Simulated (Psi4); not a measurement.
# SnCl2 (SMILES [Cl][Sn][Cl]): MN15/def2-TZVP (core potential, sweep point 3)

What is the vertical ionisation energy of SnCl2 at MN15/def2-TZVP (core potential, sweep point 3)? Input form: a Python script.

The results are computed with Psi4 1.11.

**1. The system as given**

SnCl2: 3 atoms, total charge 0, spin state singlet. As SMILES, `[Cl][Sn][Cl]`. Geometry: relaxed at PBE0-D4/def2-TZVP.

Bond lengths: Cl1–Sn2 2.363 Å, Sn2–Cl3 2.363 Å. Angles: Cl1–Sn2–Cl3 98.4°.

**2. The energy at MN15/def2-TZVP (core potential, sweep point 3)**

The input, run.py:

```python
import psi4

psi4.set_memory(1600000000)
psi4.set_num_threads(1)
psi4.core.set_output_file('output.dat', False)

molecule = psi4.geometry("""
0 1
Cl     1.154200     1.220700     0.756000
Sn    -0.796900     0.518900    -0.376600
Cl    -0.368200    -1.804500    -0.392600
symmetry c1
""")

psi4.set_options(dict(puream=True, scf_type='pk', dft_radial_points=99, dft_spherical_points=590))

e_tot, wfn = psi4.energy('mn15/def2-TZVP', return_wfn=True)
print(f'total energy {e_tot:.8f} hartree = {e_tot * 27.211386:.5f} eV')
```

Launch:

```console
$ python run.py
```

output.dat:

```text
[...]
    !!!  WARNING: ECP capability is in beta. Please check occupations closely.  !!!
[...]
  Running in c1 symmetry.
[...]
  Nuclear repulsion =  210.297974598311555
[...]
  Multiplicity = 1
[...]
  Nalpha       = 28
  Nbeta        = 28
[...]
    Number of basis functions: 124
[...]
 WARNING: Atomic UHF is not converging! Try casting from a smaller basis or call Rob at CCMST.
   -------------------------
[...]
   @RKS iter   1: -1134.04207815660970   -1.30995e+00   5.56706e-03 DIIS/ADIIS
[...]
   @RKS iter   8: -1134.19143151428534   -1.11703e-07   4.89888e-07 DIIS
[...]
    Orbital Energies [Eh]
    ---------------------
    Doubly Occupied:
       1A   -100.325709     2A   -100.325689     3A     -9.149037
       4A     -9.149020     5A     -7.164629     6A     -7.164612
       7A     -7.160939     8A     -7.160923     9A     -7.158803
      10A     -7.158786    11A     -4.981276    12A     -3.413927
      13A     -3.407220    14A     -3.404806    15A     -1.118835
      16A     -1.116061    17A     -1.113948    18A     -1.113714
      19A     -1.108904    20A     -0.840343    21A     -0.820252
      22A     -0.530273    23A     -0.404874    24A     -0.382616
      25A     -0.378237    26A     -0.358036    27A     -0.348509
      28A     -0.320279
[...]
  @RKS Final Energy: -1134.19143151428534
   => Energetics <=
    Nuclear Repulsion Energy =            210.2979745983115549
    One-Electron Energy =               -2067.3912437723784024
    Two-Electron Energy =                 765.0996970935190120
    DFT Exchange-Correlation Energy =     -42.1978594337373352
    Empirical Dispersion Energy =           0.0000000000000000
    VV10 Nonlocal Energy =                  0.0000000000000000
    Total Energy =                      -1134.1914315142853411
[...]
 Multipole Moments:
 ------------------------------------------------------------------------------------
     Multipole            Electronic (a.u.)      Nuclear  (a.u.)        Total (a.u.)
 ------------------------------------------------------------------------------------
 L = 1.  Multiply by 2.5417464519 to convert [e a0] to [Debye]
 Dipole X            :        -34.3023507           33.1509764           -1.1513743
 Dipole Y            :         21.2893155          -20.5747249            0.7145906
 Dipole Z            :         -0.0000002           -0.0000000           -0.0000002
 Magnitude           :                                                    1.3551024
[...]
```

On the terminal:

```text
total energy -1134.19143151 hartree = -30862.92084 eV
```

Wall time 17 s (1 thread of Intel Xeon Platinum 8488C (Sapphire Rapids), shared host); peak memory 0.78 GiB.

**3. The doublet cation, same level**

The input, calc.py:

```python
import psi4

psi4.set_memory('1600 MB')
psi4.set_num_threads(1)
psi4.set_output_file('run.log', False)

m = psi4.geometry("""
1 2
Cl     1.154200     1.220700     0.756000
Sn    -0.796900     0.518900    -0.376600
Cl    -0.368200    -1.804500    -0.392600
units angstrom
symmetry c1
""")

psi4.set_options(dict(reference='uks', puream=True, scf_type='pk', dft_radial_points=99, dft_spherical_points=590, maxiter=150))

energy_value = psi4.energy('mn15/def2-TZVP')
print(f'mn15/def2-TZVP energy: {energy_value:.10f} Eh')
```

Launch:

```console
$ python calc.py
```

run.log:

```text
[...]
    !!!  WARNING: ECP capability is in beta. Please check occupations closely.  !!!
[...]
  Running in c1 symmetry.
[...]
  Nuclear repulsion =  210.297974598311555
[...]
  Multiplicity = 2
[...]
  Nalpha       = 28
  Nbeta        = 27
[...]
    Number of basis functions: 124
[...]
 WARNING: Atomic UHF is not converging! Try casting from a smaller basis or call Rob at CCMST.
   -------------------------
[...]
   @UKS iter   1: -1133.72665864633063   -9.94533e-01   4.59076e-03 ADIIS/DIIS
[...]
   @UKS iter  11: -1133.81276281372857   -1.24966e-07   3.57891e-07 DIIS
[...]
   @S^2 Observed:                7.596409882E-01
[...]
    Orbital Energies [Eh]
    ---------------------
    Alpha Occupied:
       1A   -100.575492     2A   -100.575474     3A     -9.396086
       4A     -9.396067     5A     -7.417572     6A     -7.417556
       7A     -7.404560     8A     -7.404543     9A     -7.403803
      10A     -7.403780    11A     -5.236950    12A     -3.669696
      13A     -3.662378    14A     -3.661322    15A     -1.373766
      16A     -1.370803    17A     -1.369691    18A     -1.369604
      19A     -1.364648    20A     -1.076611    21A     -1.056838
      22A     -0.769613    23A     -0.642089    24A     -0.611331
      25A     -0.602645    26A     -0.583993    27A     -0.576152
      28A     -0.565650
    Alpha Virtual:
[...]
  @UKS Final Energy: -1133.81276281372857
   => Energetics <=
    Nuclear Repulsion Energy =            210.2979745983115549
    One-Electron Energy =               -2053.7530626718144049
    Two-Electron Energy =                 751.6453824488328337
    DFT Exchange-Correlation Energy =     -42.0030571890589428
    Empirical Dispersion Energy =           0.0000000000000000
    VV10 Nonlocal Energy =                  0.0000000000000000
    Total Energy =                      -1133.8127628137287957
[...]
 Multipole Moments:
 ------------------------------------------------------------------------------------
     Multipole            Electronic (a.u.)      Nuclear  (a.u.)        Total (a.u.)
 ------------------------------------------------------------------------------------
 L = 1.  Multiply by 2.5417464519 to convert [e a0] to [Debye]
 Dipole X            :        -34.0233962           33.1509764           -0.8724199
 Dipole Y            :         21.1163019          -20.5747249            0.5415770
 Dipole Z            :         -0.0000002           -0.0000000           -0.0000002
 Magnitude           :                                                    1.0268506
[...]
```

The script printed:

```text
mn15/def2-TZVP energy: -1133.8127628137 Eh
```

Wall time 30 s (1 thread of Intel Xeon Platinum 8488C (Sapphire Rapids), shared host); peak memory 0.78 GiB.

**4. Results**

At MN15/def2-TZVP (core potential, sweep point 3):

```
                                          quantity           value
                       singlet SnCl2: total energy  -1134.19143 Eh
                      singlet SnCl2: dipole moment          3.44 D
                        singlet SnCl2: HOMO energy        -8.72 eV
                        singlet SnCl2: LUMO energy        -2.80 eV
                      singlet SnCl2: HOMO–LUMO gap         5.92 eV
                      doublet cation: total energy  -1133.81276 Eh
doublet cation: HOMO energy (highest over α and β)       -15.39 eV
 doublet cation: LUMO energy (lowest over α and β)       -11.89 eV
                              doublet cation: ⟨S²⟩           0.760
vertical ionisation energy (to the doublet cation)       10.304 eV
```

The vertical ionisation energy comes to 10.30 eV (994 kJ/mol). −ε(HOMO) before ionisation, 8.72 eV, is 1.59 eV below this ionisation energy.
